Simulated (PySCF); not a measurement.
# TaS₂⁻: structure of the singlet

Aim: relax TaS₂⁻ as a singlet from a PBE0 minimum start, check by its vibrations whether the end is a minimum, and collect its spectrum and constants.

Program: PySCF 2.14.0. Level of theory: PBE0, basis Ta def2-SVPD with ECP60, S def2-SVPD, scalar-relativistic core potentials, no spin–orbit coupling, density fitting. These are calculated values, not measurements.

## Step 1: Where the work starts

3 atoms, charge -1, spin multiplicity 1.

Bond lengths: Ta1–S2 2.194 Å, Ta1–S3 2.194 Å. Angles: S2–Ta1–S3 117.1°.

```xyz
3
charge -1 multiplicity 1
Ta    0.0000   -0.2995    0.0000
S     0.0000    0.8459    1.8710
S     0.0000    0.8459   -1.8710
```

## Step 2: First SCF at the start

One driver script runs all steps and calls PySCF; scf.py shows how it sets up the SCF of each step. The optimiser is the driver's own. After this first run the driver tries any further starts and a stability analysis.

Contents of scf.py:

```python
from pyscf import gto, scf, dft
mol = gto.M(atom='''
Ta     0.000009    -0.299473     0.000000
S     -0.000027     0.845925     1.870988
S     -0.000027     0.845925    -1.870988''',
    basis={'Ta': 'def2-SVPD', 'S': 'def2-SVPD'},
    ecp={'Ta': 'def2-SVPD'},
    charge=-1, spin=0)
mf = dft.RKS(mol, xc='PBE0')
mf.grids.atom_grid = (50, 194)
aux = {'Ta': 'def2-universal-JKFIT', 'S': 'def2-universal-JKFIT'}
mf = mf.density_fit(auxbasis=aux)
mf.conv_tol = 1e-08
mf.diis_space = 10
mf.max_cycle = 60
mf.init_guess = 'minao'
mf.verbose = 4
mf.kernel()
```

On the command line:

```
$ OMP_NUM_THREADS=2 python axn.py task.json out
```

Standard output, shortened:

```text
[... the frontier levels of the middle cycles are left out ...]
init E= -840.184064338158
  HOMO = -0.468672133008991  LUMO = -0.420377591402688  gap/eV = 1.31416
cycle= 1 E= -851.399576252762  delta_E= -11.2  |g|= 2.37  |ddm|= 8.04
  HOMO = 0.133460568167826  LUMO = 0.140893403968365  gap/eV = 0.20226
cycle= 2 E= -848.543502908552  delta_E= 2.86  |g|=  3.1  |ddm|=  152
  HOMO = -0.0503763498431323  LUMO = 0.00156603666790209  gap/eV = 1.41342
cycle= 3 E= -852.853378289603  delta_E= -4.31  |g|= 0.571  |ddm|=  152
cycle= 4 E= -852.952211319002  delta_E= -0.0988  |g|= 0.271  |ddm|= 1.18
cycle= 5 E= -852.972484312664  delta_E= -0.0203  |g|= 0.118  |ddm|= 0.631
cycle= 6 E= -852.976195678558  delta_E= -0.00371  |g|= 0.0386  |ddm|= 0.168
cycle= 7 E= -852.976661398282  delta_E= -0.000466  |g|= 0.0102  |ddm|= 0.108
cycle= 8 E= -852.976706868741  delta_E= -4.55e-05  |g|= 0.00193  |ddm|= 0.0656
cycle= 9 E= -852.976708911086  delta_E= -2.04e-06  |g|= 0.000524  |ddm|= 0.00759
cycle= 10 E= -852.976709335057  delta_E= -4.24e-07  |g|= 0.000145  |ddm|= 0.00558
cycle= 11 E= -852.976709360919  delta_E= -2.59e-08  |g|= 2.19e-05  |ddm|= 0.00111
cycle= 12 E= -852.976709361427  delta_E= -5.08e-10  |g|= 8.58e-06  |ddm|= 0.00017
  HOMO = -0.0345977978313001  LUMO = 0.0618160715410644  gap/eV = 2.62356
Extra cycle  E= -852.97670936138  delta_E= 4.77e-11  |g|= 1.8e-05  |ddm|= 3.38e-05
converged SCF energy = -852.97670936138
```

This step, with its further starts and checks, ran for 1.6 s (2 threads of AMD EPYC 9R45 (Zen 5), shared host).

No lower closed-shell solution turned up in the test of internal stability.

## Step 3: Relaxation: PBE0 minimum start, singlet

The program finds C2v symmetry in the start, which this walk keeps. The walk stops when the largest gradient is under 0.0003 Eh/bohr and the energy has settled too.

Changes to scf.py since step 2:

```diff
@@ -3,3 +3,3 @@
-Ta     0.000009    -0.299473     0.000000
-S     -0.000027     0.845925     1.870988
-S     -0.000027     0.845925    -1.870988''',
+Ta     0.000009    -0.299077     0.000000
+S     -0.000027     0.846321     1.870988
+S     -0.000027     0.846321    -1.870988''',
@@ -16 +15,0 @@
-mf.init_guess = 'minao'
```

Steps of the walk:

| step | energy (Eh) | change (kJ/mol) | largest symmetric gradient (Eh/bohr) |
| --- | --- | --- | --- |
| 0 | -852.976709 | 0.00 | 0.00012 |

The walk took 1.2 s.

After 0 steps and 0.0 kJ/mol it ends at C2v: Ta–S 2.194 Å (×2); S–Ta–S 117.1°.

## Step 4: Is it a minimum? Harmonic modes

On the finer grid the gradient is checked again; gradients at displacements of ±0.02 bohr then give force constants and infrared intensities.

Changes to scf.py since step 3:

```diff
@@ -3,3 +3,3 @@
-Ta     0.000009    -0.299077     0.000000
-S     -0.000027     0.846321     1.870988
-S     -0.000027     0.846321    -1.870988''',
+Ta     0.000009    -0.299406    -0.000000
+S     -0.000027     0.846486     1.870614
+S     -0.000027     0.846486    -1.870614''',
@@ -10 +10 @@
-mf.grids.atom_grid = (50, 194)
+mf.grids.atom_grid = (75, 302)
@@ -13 +13 @@
-mf.conv_tol = 1e-08
+mf.conv_tol = 1e-10
```

The driver hands on the density of the step before, so the log starts near convergence.

Log of the central SCF (cycles and frontier levels):

```text
init E= -852.976848857399
  HOMO = -0.0345751121399755  LUMO = 0.0618333983066149  gap/eV = 2.62341
cycle= 1 E= -852.976848857377  delta_E= 2.27e-11  |g|= 9.8e-06  |ddm|= 2.09e-05
  HOMO = -0.0345731840901954  LUMO = 0.0618354652421661  gap/eV = 2.62341
Extra cycle  E= -852.976848857149  delta_E= 2.28e-10  |g|= 2.89e-05  |ddm|= 6.37e-05
converged SCF energy = -852.976848857149
```

The whole step took 14 s.

Geometry: C2v; Ta–S 2.194 Å (×2); S–Ta–S 117.0°.

Harmonic modes (main isotopes):

```tsv
symmetry	ω (cm⁻¹)	IR (km/mol)
a1	129	0.9
b2	486	143
a1	503	20.7
```

No imaginary mode, so this is a minimum.

Properties at this point:

```
Dipole moment about the centre of mass                          : 2.93 D
Highest occupied level                                          : -0.94 eV
Lowest empty level                                              : 1.68 eV
Rotational constants                                            : 0.2717, 0.07534, 0.05899 cm⁻¹
Zero-point energy                                               : 6.7 kJ/mol
Principal polarisabilities                                      : 121.4, 132.2, 153.0 bohr³
Principal traceless quadrupole moments about the centre of mass : -13.26, 5.44, 7.82 D Å
Entropy at 298.15 K and 1 bar                                   : 301.4 J/(mol K)
Heat capacity Cp at 298.15 K                                    : 51.9 J/(mol K)
Enthalpy at 298.15 K above 0 K                                  : 12.91 kJ/mol
Rotational symmetry number                                      : 2
```

Populations by atom (charges in e):

```
atom  Mulliken  Löwdin  polar tensor  Mayer order to Ta1
 Ta1      0.21   -0.28          0.51                   –
S2,3     -0.61   -0.36         -0.76                1.66
```

Outer orbital energies (eV). occupied: -13.48, -4.64, -4.09, -3.66, -3.45, -3.13, -2.46, -0.94; empty: 1.68, 1.72, 2.99, 3.09.

Mulliken populations on Ta1 (outside its core potential): s 3.55, p 6.24, d 2.93, f 0.06.

## Step 5: The broken-symmetry singlet

A stability analysis found the closed shell of the lowest minimum unstable towards spin polarisation, so the unrestricted solution is followed.

The program finds C2v symmetry in the start, which may break. The walk stops when the largest gradient is under 0.0003 Eh/bohr and the energy has settled too.

Changes to scf.py since step 4:

```diff
@@ -3,3 +3,3 @@
-Ta     0.000009    -0.299406    -0.000000
-S     -0.000027     0.846486     1.870614
-S     -0.000027     0.846486    -1.870614''',
+Ta     0.000009    -0.299206    -0.000000
+S     -0.000027     0.846687     1.870614
+S     -0.000027     0.846687    -1.870614''',
@@ -9,2 +9,2 @@
-mf = dft.RKS(mol, xc='PBE0')
-mf.grids.atom_grid = (75, 302)
+mf = dft.UKS(mol, xc='PBE0')
+mf.grids.atom_grid = (50, 194)
@@ -13 +13 @@
-mf.conv_tol = 1e-10
+mf.conv_tol = 1e-08
```

Energy and gradient, step by step:

```csv
step,energy (Eh),change (kJ/mol),largest gradient (Eh/bohr)
0,-852.981825,0.00,0.00506
1,-852.981999,-0.46,0.00156
2,-852.982090,-0.70,0.00164
3,-852.982104,-0.73,0.00067
4,-852.982105,-0.74,0.00007
```

The walk took 9.1 s.

After 4 steps and 0.7 kJ/mol it ends at C2v: Ta–S 2.207 Å (×2); S–Ta–S 120.2°.

## Step 6: Vibrations and properties at this point

The same treatment as at the point before.

Changes to scf.py since step 5:

```diff
@@ -3,3 +3,3 @@
-Ta     0.000009    -0.299206    -0.000000
-S     -0.000027     0.846687     1.870614
-S     -0.000027     0.846687    -1.870614''',
+Ta     0.000009    -0.289383    -0.000000
+S     -0.000026     0.813888     1.911079
+S     -0.000026     0.813890    -1.911077''',
@@ -10 +10 @@
-mf.grids.atom_grid = (50, 194)
+mf.grids.atom_grid = (75, 302)
@@ -13 +13 @@
-mf.conv_tol = 1e-08
+mf.conv_tol = 1e-10
```

Log of the central SCF (cycles and frontier levels):

```text
init E= -852.9822343506
[... the frontier-level lines of each cycle are left out ...]
cycle= 1 E= -852.982234350599  delta_E= 4.55e-13  |g|= 2.91e-06  |ddm|= 6.69e-06
Extra cycle  E= -852.982234350548  delta_E= 5.14e-11  |g|= 9.01e-06  |ddm|= 1.92e-05
converged SCF energy = -852.982234350548  <S^2> = 0.66908782  2S+1 = 1.9173814
```

The whole step ran for 26 s (2 threads of AMD EPYC 9R45 (Zen 5), shared host).

Geometry: C2v; Ta–S 2.207 Å (×2); S–Ta–S 120.0°.

Modes, for the most abundant isotopes:

```json
{"symmetry": "a1", "ω (cm⁻¹)": "118", "IR (km/mol)": "0.1", "μ (u)": "36.94"}
{"symmetry": "b2", "ω (cm⁻¹)": "477", "IR (km/mol)": "154", "μ (u)": "38.64"}
{"symmetry": "a1", "ω (cm⁻¹)": "488", "IR (km/mol)": "24.0", "μ (u)": "34.77"}
```

No imaginary mode, so this is a minimum.

Properties at this point:

```yaml
Dipole_moment_about_the_centre_of_mass: 2.82 D
Highest_occupied_level: -0.91 eV
Lowest_empty_level: 1.78 eV
Rotational_constants: 0.2931, 0.07218, 0.05792 cm⁻¹
Zero-point_energy: 6.5 kJ/mol
Principal_polarisabilities: 84.2, 120.0, 153.3 bohr³
Principal_traceless_quadrupole_moments_about_the_centre_of_mass: -15.63, 4.07, 11.55 D Å
Entropy_at_298.15_K_and_1_bar: 302.3 J/(mol K)
Heat_capacity_Cp_at_298.15_K: 52.1 J/(mol K)
Enthalpy_at_298.15_K_above_0_K: 13.00 kJ/mol
Rotational_symmetry_number: 2
Spin_squared_⟨S²⟩: 0.669
```

Charges (e) and bond orders:

```json
{"atom": "Ta1", "Mulliken": "0.41", "Löwdin": "-0.27", "polar tensor": "0.53", "spin (Mulliken)": "-0.15", "Mayer order to Ta1": "–"}
{"atom": "S2,3", "Mulliken": "-0.71", "Löwdin": "-0.36", "polar tensor": "-0.76", "spin (Mulliken)": "0.07", "Mayer order to Ta1": "1.70"}
```

Mulliken populations on Ta1 (outside its core potential): s 3.22, p 6.32, d 3.00, f 0.06.

## Step 7: The points found, side by side

| spin | group | bonds | imaginary modes (cm⁻¹) | ΔE (kJ/mol) | with zero-point energy |
| --- | --- | --- | --- | --- | --- |
| broken-symmetry (Ms = 0) | C2v | Ta–S 2.207 Å (×2) | none | 0.0 | 0.0 |
| singlet | C2v | Ta–S 2.194 Å (×2) | none | 14.1 | 14.3 |

## Step 8: Summary of results

| quantity | value |
| --- | --- |
| minimum | broken-symmetry (Ms = 0), C2v |
| geometry | Ta–S 2.207 Å (×2); S–Ta–S 120.0° |
| wavenumbers (cm⁻¹) | 118 (a1), 477 (b2), 488 (a1) |
| dipole moment (centre of mass) | 2.82 D |
| highest occupied, lowest empty level (either spin) | -0.91, 1.78 eV |
| polar-tensor charge of Ta1 | +0.53 e |
| zero-point energy | 6.5 kJ/mol |
| entropy at 298.15 K | 302.3 J/(mol K) |
| ⟨S²⟩ | 0.669 |

In words: The molecule stays C2v, as typed, and the end point is a minimum. The determinant is spin-contaminated (⟨S²⟩ = 0.67 against 0.00), so it is no pure spin state. The strongest infrared band lies at 477 cm⁻¹ (b2, stretch). Only this shape and spin were tried, so other structures or states may lie lower. The determinant is spin-contaminated (⟨S²⟩ = 0.67, pure value 0.00). Spin–orbit coupling, left out here, can matter for elements this heavy.

The search up to here took 54 s.
